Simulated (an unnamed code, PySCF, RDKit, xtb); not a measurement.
# C3H6F2O2S: ranking a sample of isomers, part 2 of 2

A sample of isomers of C3H6F2O2S is drawn. Aim: find which of them has the lowest free energy at 298.15 K, then its properties. The sample is small against all isomers, and the most stable one of this formula need not be in it.

xtb, the unnamed code and PySCF; isolated molecules.

### Step 11. c325a at CCSD(T)/def2-SVP

input.yaml

```yaml
basis:
  gaussian:
    orbitals: def2-SVP
crystal:
  periodic: [false, false, false]
  atoms:
    - {symbol: C, position_ang: [1.370559, -1.917687, 1.752916]}
    - {symbol: C, position_ang: [1.205339, -0.079904, -1.713568]}
    - {symbol: C, position_ang: [-0.106673, -0.695302, -2.090983]}
    - {symbol: F, position_ang: [2.269479, -0.797709, -2.128896]}
    - {symbol: F, position_ang: [1.333065, 1.174365, -2.211853]}
    - {symbol: O, position_ang: [1.286978, -1.510906, 0.389669]}
    - {symbol: O, position_ang: [0.074569, 0.782790, 0.572300]}
    - {symbol: S, position_ang: [1.364589, 0.163163, 0.166502]}
    - {symbol: H, position_ang: [2.332146, -1.619541, 2.207329]}
    - {symbol: H, position_ang: [0.540095, -1.498686, 2.344732]}
    - {symbol: H, position_ang: [1.297520, -3.013604, 1.753726]}
    - {symbol: H, position_ang: [-0.144625, -1.730297, -1.730445]}
    - {symbol: H, position_ang: [-0.209124, -0.669767, -3.186244]}
    - {symbol: H, position_ang: [-0.915786, -0.115519, -1.626352]}
correlation:
  method: ccsd_t
  frozen_orbitals: {S: 5, H: 0, C: 1, F: 1, O: 1}
```

Started as:

```sh
dft run input.yaml --threads 4 --pin off --max-ram 7830MiB --events-out events.jsonl --progress --plain --runs-dir runs
```

Log, shortened:

```text
Warning: RAYON_NUM_THREADS=4 ignored (pool sized by the plan → 4); use --threads N
Functional definition: HF
  name "HF"
[...]
1423 factors; integrals over basis functions are off by at most 1.5e-3 eV
[...]
mean field -23473.58636169 eV, -862.6383878240 hartree, gradient 1.7e-6 eV, S^2 0.000000; 0 other end points of the search recorded, 0 dependent functions left out
12 core orbitals not correlated: weight in the atoms' cores, before any rotation towards them, 1.000 or more for the frozen orbitals, at most 0.000 for the correlated occupied ones
reference -23473.58636169 eV, -862.6383878240 hartree; 25, 25 occupied and 109, 109 virtual orbitals, 1423 factors
second order -35.39727811 eV of doubles, -0.00000000 eV of singles
cycle   1  -35.53239322 eV  change   -1.4e-1 eV  update   1.6e-1
[...]
cycle  10  -36.72817161 eV  change   -2.6e-5 eV  update   2.4e-5
perturbative correction -1.06043803 eV, -0.0389703790 hartree
Total energy: -23511.37497134 eV, -864.0270936145 hartree
```

Run time: 35 s. Hardware: 4 threads of Arm Neoverse V2, shared host; peak memory 1.3 GiB.

### Step 12. The ranking

Energies in kcal/mol from c952a; G adds the thermal terms to the CCSD(T)/def2-SVP + MP2/def2-TZVPP - MP2/def2-SVP energy. The columns left of the relaxed level are at the tight-binding geometries.

```
label              SMILES     spin  GFN2-xTB  HF/STO-3G  r2SCAN-D4/def2-SVP  B3LYP-D3(BJ)/def2-SVP  HF/def2-SVP  MP2/def2-SVP  CCSD(T)/def2-SVP + MP2/def2-TZVPP - MP2/def2-SVP     G  share at equilibrium     T1
c952a    CS(=O)(=O)CC(F)F  singlet       0.0        0.0                 0.0                    0.0          0.0           0.0                                               0.0   0.0                82.7 %  0.015
c264a  CC(F)(F)S(C)(=O)=O  singlet      -1.0       -2.5                -2.0                    0.1          3.7           0.3                                               1.8   0.9                17.3 %  0.015
c889a    C[S@](=O)COC(F)F  singlet      -0.5     -140.3                -2.6                   -6.2         -9.6          -1.1                                              12.9  12.4               < 0.1 %  0.014
c325a  CO[S@](=O)C(C)(F)F  singlet     -10.5     -130.5                 0.5                   -1.8          3.1           2.5                                              14.7  13.3               < 0.1 %  0.015
c486b  COC(F)(F)[S@](C)=O  singlet      -0.6     -139.4                 0.1                   -1.6         -2.2           3.4                                              17.9  16.6               < 0.1 %  0.015
```

Lowest found: c952a, `CS(=O)(=O)CC(F)F`, a singlet. Bond lengths: C2–C3 1.513 Å, C3–F4 1.366 Å, C3–F5 1.356 Å, C1–S8 1.799 Å, C2–S8 1.822 Å, O6–S8 1.470 Å, O7–S8 1.465 Å, C1–H9 1.097 Å, C1–H10 1.099 Å, C1–H11 1.096 Å, C2–H12 1.100 Å, C2–H13 1.100 Å, C3–H14 1.102 Å. Some angles: C2–C3–F4 109.8°, C2–C3–F5 109.3°, F4–C3–F5 107.6°, C3–C2–S8 113.3°, C1–S8–C2 105.2°, C1–S8–O6 108.1°, C1–S8–O7 108.1°, C2–S8–O6 106.3°, C2–S8–O7 106.7°, O6–S8–O7 121.3°.

```xyz
14

C    -2.5039   -1.4872    1.9816
C    -0.3048   -0.3082    0.5498
C     0.0540   -1.4640   -0.3581
F    -0.1990   -2.6469    0.2771
F     1.3809   -1.4226   -0.6337
O    -2.7519   -0.4289   -0.4395
O    -2.2970    1.1180    1.5475
S    -2.0953   -0.1528    0.8464
H    -1.9781   -1.3206    2.9303
H    -3.5903   -1.4059    2.1231
H    -2.2334   -2.4453    1.5239
H     0.2191   -0.3795    1.5139
H    -0.0509    0.6484    0.0705
H    -0.5170   -1.4480   -1.2999
```

### Step 13. Density, orbitals and dipole (PBE0/def2-SVPD)

input.yaml

```yaml
crystal:
  periodic: [false, false, false]
  atoms:
    - {symbol: C, position_ang: [-2.503898, -1.487182, 1.981610]}
    - {symbol: C, position_ang: [-0.304835, -0.308155, 0.549818]}
    - {symbol: C, position_ang: [0.054012, -1.463950, -0.358098]}
    - {symbol: F, position_ang: [-0.199033, -2.646852, 0.277071]}
    - {symbol: F, position_ang: [1.380941, -1.422626, -0.633662]}
    - {symbol: O, position_ang: [-2.751860, -0.428861, -0.439512]}
    - {symbol: O, position_ang: [-2.297038, 1.118009, 1.547528]}
    - {symbol: S, position_ang: [-2.095331, -0.152778, 0.846351]}
    - {symbol: H, position_ang: [-1.978070, -1.320626, 2.930316]}
    - {symbol: H, position_ang: [-3.590277, -1.405942, 2.123079]}
    - {symbol: H, position_ang: [-2.233414, -2.445314, 1.523934]}
    - {symbol: H, position_ang: [0.219068, -0.379471, 1.513855]}
    - {symbol: H, position_ang: [-0.050858, 0.648404, 0.070506]}
    - {symbol: H, position_ang: [-0.516951, -1.447980, -1.299938]}
basis:
  gaussian:
    orbitals: def2-SVPD
hamiltonian:
  xc: {name: PBE0}
output:
  forces: true
  orbitals: {seedname: orbitals}
```

Started as:

```sh
dft run input.yaml --threads 4 --pin off --max-ram 7830MiB --events-out events.jsonl --progress --plain --runs-dir runs
```

Log, shortened:

```text
Warning: RAYON_NUM_THREADS=4 ignored (pool sized by the plan → 4); use --threads N
Functional definition: PBE0
  name "PBE0"
[...]
1906 factors; their error is unknown
[...]
mean field -23541.59644857 eV, -865.1377124176 hartree, gradient 5.1e-5 eV, S^2 0.000000; 0 other end points of the search recorded, 0 dependent functions left out
[...]
reference -23541.59649590 eV, -865.1377141570 hartree; 37, 37 occupied and 190, 190 virtual orbitals, 1906 factors
[...]
Atom 9 at    -3.590277    -1.405942     2.123079 Å, force     0.044031    -0.023853     0.001392 eV/Å
Atom 10 at    -2.233414    -2.445314     1.523934 Å, force    -0.026919     0.037385     0.003731 eV/Å
Atom 11 at     0.219068    -0.379471     1.513855 Å, force    -0.039506    -0.008116    -0.027032 eV/Å
Atom 12 at    -0.050858     0.648404     0.070506 Å, force     0.023694    -0.047594    -0.011859 eV/Å
Atom 13 at    -0.516951    -1.447980    -1.299938 Å, force     0.088703    -0.075098     0.047369 eV/Å
Dipole moment:     0.254821    -0.367622     0.347621 e Å
```

Run time: 5.7 s. Hardware: 4 threads of Arm Neoverse V2, shared host; peak memory 0.84 GiB.

### Step 14. Electronic excitations (TD-PBE0/def2-SVPD)

An in-house driver calls PySCF's response routines at TD-PBE0/def2-SVPD; it has no typed input.

Log:

```text
coarse grid: 12952 points
cycle   1  E = -864.7402281268  dE =  1.567e+00  |g| = 1.224e+00  |ddm| = 4.721e+00
cycle   2  E = -863.9160614419  dE =  8.242e-01  |g| = 2.416e+00  |ddm| = 3.716e+00
cycle   3  E = -865.0163987553  dE = -1.100e+00  |g| = 2.218e-01  |ddm| = 2.709e+00
cycle   4  E = -865.0256566718  dE = -9.258e-03  |g| = 9.262e-02  |ddm| = 3.426e-01
cycle   5  E = -865.0272295914  dE = -1.573e-03  |g| = 2.301e-02  |ddm| = 9.119e-02
cycle   6  E = -865.0273252011  dE = -9.561e-05  |g| = 6.080e-03  |ddm| = 2.636e-02
cycle   7  E = -865.0273306811  dE = -5.480e-06  |g| = 3.188e-03  |ddm| = 8.414e-03
cycle   8  E = -865.0273326360  dE = -1.955e-06  |g| = 4.438e-04  |ddm| = 3.086e-03
final grid: 123232 points
cycle   9  E = -865.1377094313  dE = -3.304e-05  |g| = 1.147e-02  |ddm| = 8.113e-02
cycle  10  E = -865.1376693373  dE =  4.009e-05  |g| = 1.818e-02  |ddm| = 2.982e-02
cycle  11  E = -865.1377367298  dE = -6.739e-05  |g| = 2.333e-03  |ddm| = 1.864e-02
cycle  12  E = -865.1377377918  dE = -1.062e-06  |g| = 2.979e-04  |ddm| = 2.747e-03
cycle  13  E = -865.1377378038  dE = -1.205e-08  |g| = 1.548e-04  |ddm| = 4.210e-04
cycle  14  E = -865.1377378077  dE = -3.861e-09  |g| = 5.067e-05  |ddm| = 1.719e-04
cycle  15  E = -865.1377378081  dE = -4.134e-10  |g| = 2.442e-05  |ddm| = 7.007e-05
converged SCF energy = -865.1377378081

Static polarisability (au): isotropic 66.306, principal 61.271 64.825 72.822

Singlet excitations
state   eV       nm        f      main configurations
  1   7.6941    161.1   0.00494   H->L 0.70, H->L+1 0.16
  2   8.1195    152.7   0.01608   H-1->L 0.76, H-1->L+1 0.14
  3   8.1557    152.0   0.13153   H->L+1 0.62, H->L 0.26
  4   8.3700    148.1   0.00417   H-1->L+1 0.67, H-1->L 0.15
  5   8.4078    147.5   0.04432   H->L+4 0.30, H->L+3 0.23, H->L+1 0.14
  6   8.4762    146.3   0.00545   H-2->L 0.53, H->L+4 0.14
  7   8.5879    144.4   0.00290   H->L+2 0.59, H-2->L+1 0.11
  8   8.7125    142.3   0.01372   H->L+3 0.35, H->L+4 0.14, H-1->L+4 0.13

Triplet excitations (Tamm-Dancoff, eV): 7.3415 7.5756 7.5907
```

The roots found:

```
excited state  energy (eV)  strength
            1        7.694    0.0049
            2        8.120    0.0161
            3        8.156    0.1315
            4        8.370    0.0042
            5        8.408    0.0443
            6        8.476    0.0054
            7        8.588    0.0029
            8        8.713    0.0137
```

### Step 15. NMR shieldings (GIAO PBE0/pcSseg-1)

An in-house driver calls PySCF's response routines at GIAO PBE0/pcSseg-1; it has no typed input.

Log:

```text
coarse grid: 12952 points
cycle   1  E = -865.1255157445  dE =  1.635e+00  |g| = 1.301e+00  |ddm| = 3.436e+00
cycle   2  E = -864.2940447287  dE =  8.315e-01  |g| = 2.499e+00  |ddm| = 3.094e+00
cycle   3  E = -865.4176179369  dE = -1.124e+00  |g| = 2.336e-01  |ddm| = 2.327e+00
cycle   4  E = -865.4276170448  dE = -9.999e-03  |g| = 9.860e-02  |ddm| = 2.430e-01
cycle   5  E = -865.4292920561  dE = -1.675e-03  |g| = 2.351e-02  |ddm| = 6.550e-02
cycle   6  E = -865.4293856372  dE = -9.358e-05  |g| = 7.216e-03  |ddm| = 2.064e-02
cycle   7  E = -865.4293933814  dE = -7.744e-06  |g| = 3.412e-03  |ddm| = 7.487e-03
cycle   8  E = -865.4293954818  dE = -2.100e-06  |g| = 5.528e-04  |ddm| = 2.805e-03
final grid: 123232 points
cycle   9  E = -865.5130621673  dE = -3.192e-05  |g| = 1.209e-02  |ddm| = 2.399e-02
cycle  10  E = -865.5130191826  dE =  4.298e-05  |g| = 1.923e-02  |ddm| = 2.395e-02
cycle  11  E = -865.5130905123  dE = -7.133e-05  |g| = 2.364e-03  |ddm| = 1.574e-02
cycle  12  E = -865.5130915337  dE = -1.021e-06  |g| = 2.900e-04  |ddm| = 1.900e-03
cycle  13  E = -865.5130915434  dE = -9.719e-09  |g| = 1.700e-04  |ddm| = 2.843e-04
cycle  14  E = -865.5130915476  dE = -4.235e-09  |g| = 5.191e-05  |ddm| = 1.459e-04
cycle  15  E = -865.5130915481  dE = -4.277e-10  |g| = 2.219e-05  |ddm| = 5.200e-05
converged SCF energy = -865.5130915481

GIAO shielding tensors (ppm)
atom      isotropic    diamagn.    paramagn.     s11        s22        s33       span
  0 C      136.292     254.922    -118.630    107.353    117.993    183.530     76.177
  1 C      120.929     259.995    -139.066     92.131    113.019    157.636     65.505
  2 C       65.995     243.470    -177.475     50.590     63.380     84.016     33.426
  3 F      308.801     472.632    -163.830    217.264    331.726    377.414    160.151
  4 F      308.496     474.423    -165.927    192.939    328.365    404.184    211.245
  5 O      102.289     400.406    -298.117     51.236     80.943    174.688    123.453
  6 O       92.050     399.119    -307.069     49.133     66.595    160.423    111.289
  7 S      192.360    1052.202    -859.841     18.931    183.530    374.619    355.689
  8 H       28.780      28.612       0.168     26.256     26.454     33.629      7.373
  9 H       28.320      23.549       4.771     26.010     26.088     32.862      6.852
 10 H       28.177      29.133      -0.955     24.271     28.650     31.611      7.340
 11 H       28.152      33.499      -5.346     25.635     28.248     30.573      4.938
 12 H       28.222      34.979      -6.756     24.963     28.610     31.094      6.132
 13 H       25.192      30.338      -5.145     22.534     25.620     27.423      4.888
```

Isotropic shieldings, averaged over atoms that the bond graph makes equivalent (absolute, not shifts):

```
       atoms  shielding (ppm)
          C1            136.3
          C2            120.9
          C3             66.0
      F4, F5            308.6
      O6, O7             97.2
          S8            192.4
H9, H10, H11            28.43
    H12, H13            28.19
         H14            25.19
```

### Step 16. The cation at the same geometry (PBE0/def2-SVPD)

input.yaml

```yaml
crystal:
  periodic: [false, false, false]
  atoms:
    - symbol: C
      position_ang: [-2.503898, -1.487182, 1.981610]
    - symbol: C
      position_ang: [-0.304835, -0.308155, 0.549818]
    - symbol: C
      position_ang: [0.054012, -1.463950, -0.358098]
    - symbol: F
      position_ang: [-0.199033, -2.646852, 0.277071]
    - symbol: F
      position_ang: [1.380941, -1.422626, -0.633662]
    - symbol: O
      position_ang: [-2.751860, -0.428861, -0.439512]
    - symbol: O
      position_ang: [-2.297038, 1.118009, 1.547528]
    - symbol: S
      position_ang: [-2.095331, -0.152778, 0.846351]
    - symbol: H
      position_ang: [-1.978070, -1.320626, 2.930316]
    - symbol: H
      position_ang: [-3.590277, -1.405942, 2.123079]
    - symbol: H
      position_ang: [-2.233414, -2.445314, 1.523934]
    - symbol: H
      position_ang: [0.219068, -0.379471, 1.513855]
    - symbol: H
      position_ang: [-0.050858, 0.648404, 0.070506]
    - symbol: H
      position_ang: [-0.516951, -1.447980, -1.299938]
basis:
  gaussian: {orbitals: def2-SVPD}
total_charge: 1
magnetization: {spin_polarized: true, initial_magnetization: 1}
hamiltonian: {xc: {name: PBE0}}
```

Started as:

```sh
dft run input.yaml --threads 4 --pin off --max-ram 7830MiB --events-out events.jsonl --progress --plain --runs-dir runs
```

Log, shortened:

```text
Warning: RAYON_NUM_THREADS=4 ignored (pool sized by the plan → 4); use --threads N
[... 2 set-up lines as earlier in the session ...]
[...]
1906 factors; their error is unknown
[...]
mean field -23530.73158429 eV, -864.7384360201 hartree, gradient 1.5e-5 eV, S^2 0.757813; 6 other end points of the search recorded, 0 dependent functions left out
reference -23530.73163339 eV, -864.7384378242 hartree; 37, 36 occupied and 190, 191 virtual orbitals, 1906 factors
Total energy: -23530.73163339 eV, -864.7384378242 hartree
```

Wall time 20 s (4 threads of Arm Neoverse V2, shared host); peak memory 1.1 GiB.

Difference from the parent: 10.86 eV.

### Step 17. The anion at the same geometry (PBE0/def2-SVPD)

input.yaml: that of step 16 with these lines changed.

```diff
@@ -32,5 +32,11 @@
 basis:
-  gaussian: {orbitals: def2-SVPD}
-total_charge: 1
-magnetization: {spin_polarized: true, initial_magnetization: 1}
-hamiltonian: {xc: {name: PBE0}}
+  gaussian:
+    orbitals: def2-SVPD
+total_charge: -1
+magnetization:
+  spin_polarized: true
+  initial_magnetization: 1
+hamiltonian:
+  xc: pbe0
+scf:
+  lower_state_search: off
```

Started as:

```sh
dft run input.yaml --threads 4 --pin off --max-ram 7830MiB --events-out events.jsonl --progress --plain --runs-dir runs
```

Log, shortened:

```text
Warning: RAYON_NUM_THREADS=4 ignored (pool sized by the plan → 4); use --threads N
[... 2 set-up lines as earlier in the session ...]
[...]
1906 factors; their error is unknown
[...]
mean field -23540.35532091 eV, -865.0921018176 hartree, gradient 6.4e-6 eV, S^2 0.750235; 0 other end points of the search recorded, 0 dependent functions left out
reference -23540.35536279 eV, -865.0921033566 hartree; 38, 37 occupied and 189, 190 virtual orbitals, 1906 factors
Total energy: -23540.35536279 eV, -865.0921033566 hartree
Checks for a lower state left out: stability, starts, cluster_reference, orbital_swaps, neighbouring_geometries, increment
```

It took 6.9 s on 4 threads of Arm Neoverse V2, shared host; peak memory 0.95 GiB.

Parent less the species with the added electron: -1.24 eV. The extra electron isn't bound at this geometry, so the number measures the basis, not the molecule.

### Step 18. The triplet at the same geometry (PBE0/def2-SVPD)

input.yaml

```yaml
crystal:
  periodic: [false, false, false]
  atoms:
    - {symbol: C, position_ang: [-2.503898, -1.487182, 1.981610]}
    - {symbol: C, position_ang: [-0.304835, -0.308155, 0.549818]}
    - {symbol: C, position_ang: [0.054012, -1.463950, -0.358098]}
    - {symbol: F, position_ang: [-0.199033, -2.646852, 0.277071]}
    - {symbol: F, position_ang: [1.380941, -1.422626, -0.633662]}
    - {symbol: O, position_ang: [-2.751860, -0.428861, -0.439512]}
    - {symbol: O, position_ang: [-2.297038, 1.118009, 1.547528]}
    - {symbol: S, position_ang: [-2.095331, -0.152778, 0.846351]}
    - {symbol: H, position_ang: [-1.978070, -1.320626, 2.930316]}
    - {symbol: H, position_ang: [-3.590277, -1.405942, 2.123079]}
    - {symbol: H, position_ang: [-2.233414, -2.445314, 1.523934]}
    - {symbol: H, position_ang: [0.219068, -0.379471, 1.513855]}
    - {symbol: H, position_ang: [-0.050858, 0.648404, 0.070506]}
    - {symbol: H, position_ang: [-0.516951, -1.447980, -1.299938]}
basis:
  gaussian: {orbitals: def2-SVPD}
hamiltonian: {xc: {name: PBE0}}
magnetization: {spin_polarized: true, initial_magnetization: 2}
```

Started as:

```sh
dft run input.yaml --threads 4 --pin off --max-ram 7830MiB --events-out events.jsonl --progress --plain --runs-dir runs
```

Log, shortened:

```text
Warning: RAYON_NUM_THREADS=4 ignored (pool sized by the plan → 4); use --threads N
[... 2 set-up lines as earlier in the session ...]
[...]
1906 factors; their error is unknown
[...]
mean field -23534.21671971 eV, -864.8665123841 hartree, gradient 1.3e-5 eV, S^2 2.006896; 7 other end points of the search recorded, 0 dependent functions left out
reference -23534.21676891 eV, -864.8665141923 hartree; 38, 36 occupied and 189, 191 virtual orbitals, 1906 factors
Total energy: -23534.21676891 eV, -864.8665141923 hartree
```

It took 34 s on 4 threads of Arm Neoverse V2, shared host; peak memory 1.6 GiB.

It lies 7.38 eV above the singlet.

### Step 19. Summary of results

What follows sums up all 2 parts.

| quantity | value |
| --- | --- |
| lowest structure found | CS(=O)(=O)CC(F)F, singlet |
| next finalist | CC(F)(F)S(C)(=O)=O, singlet, 0.9 kcal/mol higher in G |
| share at equilibrium, among the finalists | 82.7 % |
| funnel | 41 starts, 39 minima at GFN2-xTB, 18 screening runs, 6 relaxed, 5 ranked |
| dipole moment (PBE0/def2-SVPD) | 2.72 D |
| HOMO energy (PBE0/def2-SVPD) | -8.82 eV |
| LUMO energy (PBE0/def2-SVPD) | 0.18 eV |
| HOMO–LUMO gap (PBE0/def2-SVPD) | 9.00 eV |
| lowest excitation (TD-PBE0/def2-SVPD) | 7.69 eV (f = 0.005) |
| strongest of the states computed, same level | 8.16 eV (f = 0.132) |
| lowest triplet excitation, same level, Tamm-Dancoff | 7.34 eV |
| vertical ionisation energy | 10.86 eV |
| vertical electron affinity | -1.24 eV (unbound: the value depends on the basis) |
| vertical triplet less singlet | +7.38 eV |

In words: The search ends on `CS(=O)(=O)CC(F)F`. Its margin of 0.9 kcal/mol is inside the likely error of CCSD(T)/def2-SVP + MP2/def2-TZVPP - MP2/def2-SVP with harmonic terms (about 1.5 kcal/mol), so the order of the first two is not settled. GFN2-xTB favours the singlet CO[S@](=O)C(C)(F)F (c325b, not a finalist); HF/STO-3G, r2SCAN-D4/def2-SVP, B3LYP-D3(BJ)/def2-SVP, HF/def2-SVP and MP2/def2-SVP favour the singlet C[S@](=O)COC(F)F. 23 minima inside the window were never screened. The search is not exhaustive (a finite list of starts, one conformer a finalist), so a lower isomer can't be ruled out. Only 11 drawn patterns were tried, so whole families of isomers are missing, and the result ranks this sample alone.
